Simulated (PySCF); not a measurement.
# One shape, several levels: doublet [BBrCl2]+

Wanted: a comparison of 6 runs (U-wB97X/cc-pVDZ, UB3LYP/cc-pVDZ, UBHLYP/cc-pVDZ, UM06-L/cc-pVDZ, UPBE/cc-pVDZ, USCS-MP2/cc-pVDZ) of doublet [BBrCl2]+. The job is set up through a Python script.

Program for the calculation: PySCF 2.14.0.

3 further runs of the same task are left out: 3 set aside as unsound or not needed.

### Step 1. The structure to begin with

The species is [BBrCl2]+ (4 atoms), meant as a doublet with charge +1. As SMILES of the parent species, `ClB(Cl)Br`. The coordinates come from a PBE0-D4/def2-TZVP relaxation. That shape belongs to the parent species and isn't relaxed for this state.

Bond lengths: Cl1–B2 1.735 Å, B2–Cl3 1.735 Å, B2–Br4 1.901 Å. Angles: Cl1–B2–Cl3 120.1°, Cl1–B2–Br4 119.9°, Cl3–B2–Br4 119.9°.

### Step 2. A single-point energy at U-wB97X/cc-pVDZ (run 1)

mol.xyz

```xyz
4

Cl     0.582100     0.666000     1.510800
B      0.037200    -0.038100     0.022100
Cl     0.444300    -1.679200    -0.365600
Br    -1.008100     0.991100    -1.187600
```

calc.py

```python
from pyscf import gto, dft

system = gto.M(
    atom='mol.xyz',
    charge=1,
    spin=1,
    basis='cc-pvdz',
    verbose=4,
    max_memory=1860,
)

myscf = dft.UKS(system)
myscf.xc = 'wb97x'
myscf.grids.level = 5
myscf.conv_tol = 1e-10
myscf.kernel()
if not myscf.converged:
    myscf = myscf.newton().run(myscf.mo_coeff, myscf.mo_occ)

e_final = myscf.e_tot
print('E(%s) = %.9f' % ('WB97X', e_final))
```

Launch:

```bash
$ OMP_NUM_THREADS=1 python calc.py
```

Log:

```text
PySCF version 2.14.0

[... 109 lines left out ...]
converged SCF energy = -3519.1126426923  <S^2> = 0.75467496  2S+1 = 2.0046695
E(WB97X) = -3519.112642692
```

Run time: 43 s. Hardware: 1 thread of Arm Neoverse V2, shared host; peak memory 0.42 GiB.

### Step 3. The energy at UB3LYP/cc-pVDZ (run 2)

job.py

```python
from pyscf import gto, dft

system = gto.M(
    atom='''
Cl     0.582100     0.666000     1.510800
B      0.037200    -0.038100     0.022100
Cl     0.444300    -1.679200    -0.365600
Br    -1.008100     0.991100    -1.187600
''',
    max_memory=1860,
    spin=1,
    charge=1,
    verbose=3,
    basis='cc-pvdz',
)

mf = dft.UKS(system, xc='b3lyp')
mf.conv_tol = 1e-10
mf.grids.level = 5
mf.kernel()
if not mf.converged:
    mf = mf.newton().run(mf.mo_coeff, mf.mo_occ)

etot = mf.e_tot
print('E = %.10f Eh' % etot)
```

Launch:

```bash
$ OMP_NUM_THREADS=1 python job.py
```

Log:

```text
converged SCF energy = -3519.16588593149  <S^2> = 0.7527135  2S+1 = 2.0027117
E = -3519.1658859315 Eh
```

Run time: 27 s. Hardware: 1 thread of Arm Neoverse V2, shared host; peak memory 0.42 GiB.

Runs 3 to 4 aren't shown in full; the table further down has their settings and results.

### Step 4. The energy at UPBE/cc-pVDZ (run 5)

calc.py

```python
from pyscf import gto, dft

mol = gto.M(
    atom='Cl 0.582100 0.666000 1.510800; B 0.037200 -0.038100 0.022100; Cl 0.444300 -1.679200 -0.365600; Br -1.008100 0.991100 -1.187600',
    basis='cc-pvdz',
    verbose=3,
    max_memory=1860,
    charge=1,
    spin=1,
)

calc0 = dft.UKS(mol)
calc0.xc = 'pbe'
calc0.grids.level = 5
calc0.conv_tol = 1e-10
calc0.kernel()
if not calc0.converged:
    calc0 = calc0.newton().run(calc0.mo_coeff, calc0.mo_occ)

etot = calc0.e_tot
print('E = %.10f Eh' % etot)
```

Launch:

```bash
$ OMP_NUM_THREADS=1 python calc.py
```

Log:

```text
WARN: HOMO -0.298124886155403 >= LUMO -0.298124886155402

converged SCF energy = -3518.32363810253  <S^2> = 0.75124517  2S+1 = 2.0012448
E = -3518.3236381025 Eh
```

Run time: 28 s. Hardware: 1 thread of Arm Neoverse V2, shared host; peak memory 0.41 GiB.

### Step 5. A single-point energy at USCS-MP2/cc-pVDZ (run 6)

run.py

```python
from pyscf import gto, scf, mp

system = gto.Mole()
system.atom = 'Cl 0.582100 0.666000 1.510800; B 0.037200 -0.038100 0.022100; Cl 0.444300 -1.679200 -0.365600; Br -1.008100 0.991100 -1.187600'
system.basis = 'cc-pvdz'
system.max_memory = 1860
system.verbose = 4
system.spin = 1
system.charge = 1
system.build()

myscf = scf.UHF(system)
myscf.conv_tol = 1e-10
myscf.kernel()
if not myscf.converged:
    myscf = myscf.newton().run(myscf.mo_coeff, myscf.mo_occ)

pt = mp.MP2(myscf, frozen=20).run()
energy = myscf.e_tot + 1.2 * pt.e_corr_os + pt.e_corr_ss / 3
print('E(%s) = %.9f' % ('SCS-MP2', energy))
```

Launch:

```bash
$ OMP_NUM_THREADS=1 python run.py
```

Log:

```text
PySCF version 2.14.0

[... 96 lines left out ...]
converged SCF energy = -3515.81377731498  <S^2> = 0.75792301  2S+1 = 2.0079074
[... 1 line left out ...]
******** <class 'pyscf.mp.ump2.UMP2'> ********
nocc = (np.int64(17), np.int64(16)), nmo = (57, 57)
frozen orbitals 20
E(UMP2) = -3516.27125719977  E_corr = -0.457479884788228
E(SCS-UMP2) = -3516.25096854133  E_corr = -0.437191226348923
E_corr(same-spin) = -0.128982271611866
E_corr(oppo-spin) = -0.328497613176362
E(SCS-MP2) = -3516.250968541
```

Run time: 2.7 s. Hardware: 1 thread of Arm Neoverse V2, shared host; peak memory 0.17 GiB.

### Step 6. All runs side by side

| run | level | integration grid | frozen core orbitals | energy (Eh) | HOMO energy (eV) | LUMO energy (eV) | ⟨S²⟩ | wall time |
| --- | --- | --- | --- | --- | --- | --- | --- | --- |
| 1 | U-wB97X/cc-pVDZ | 5 | – | -3519.112643 | -17.29 | -11.46 | 0.755 | 43 s |
| 2 | UB3LYP/cc-pVDZ | 5 | – | -3519.165886 | -15.08 | -13.19 | 0.753 | 27 s |
| 3 | UBHLYP/cc-pVDZ | 5 | – | -3519.078746 | -16.08 | -12.45 | 0.755 | 30 s |
| 4 | UM06-L/cc-pVDZ | 5 | – | -3519.010234 | -14.53 | -13.71 | 0.753 | 76 s |
| 5 | UPBE/cc-pVDZ | 5 | – | -3518.323638 | -14.06 | -13.48 | 0.751 | 28 s |
| 6 | USCS-MP2/cc-pVDZ | – | 20 | -3516.250969 | -17.93 | -9.28 | 0.758 | 2.7 s |

### Step 7. What came out

```
                                                         quantity           value
                                              run 6: total energy  -3516.25097 Eh
run 6: HOMO energy (Hartree–Fock orbitals) (highest over α and β)       -17.93 eV
 run 6: LUMO energy (Hartree–Fock orbitals) (lowest over α and β)        -9.28 eV
              run 6: correlation energy (20 core orbitals frozen)      -437.2 mEh
                         run 6: ⟨S²⟩ of the reference determinant           0.758
```

**Reading.** Totals of different functionals can't be ranked against each other. All runs together took 3.4 min, the longest 76 s.
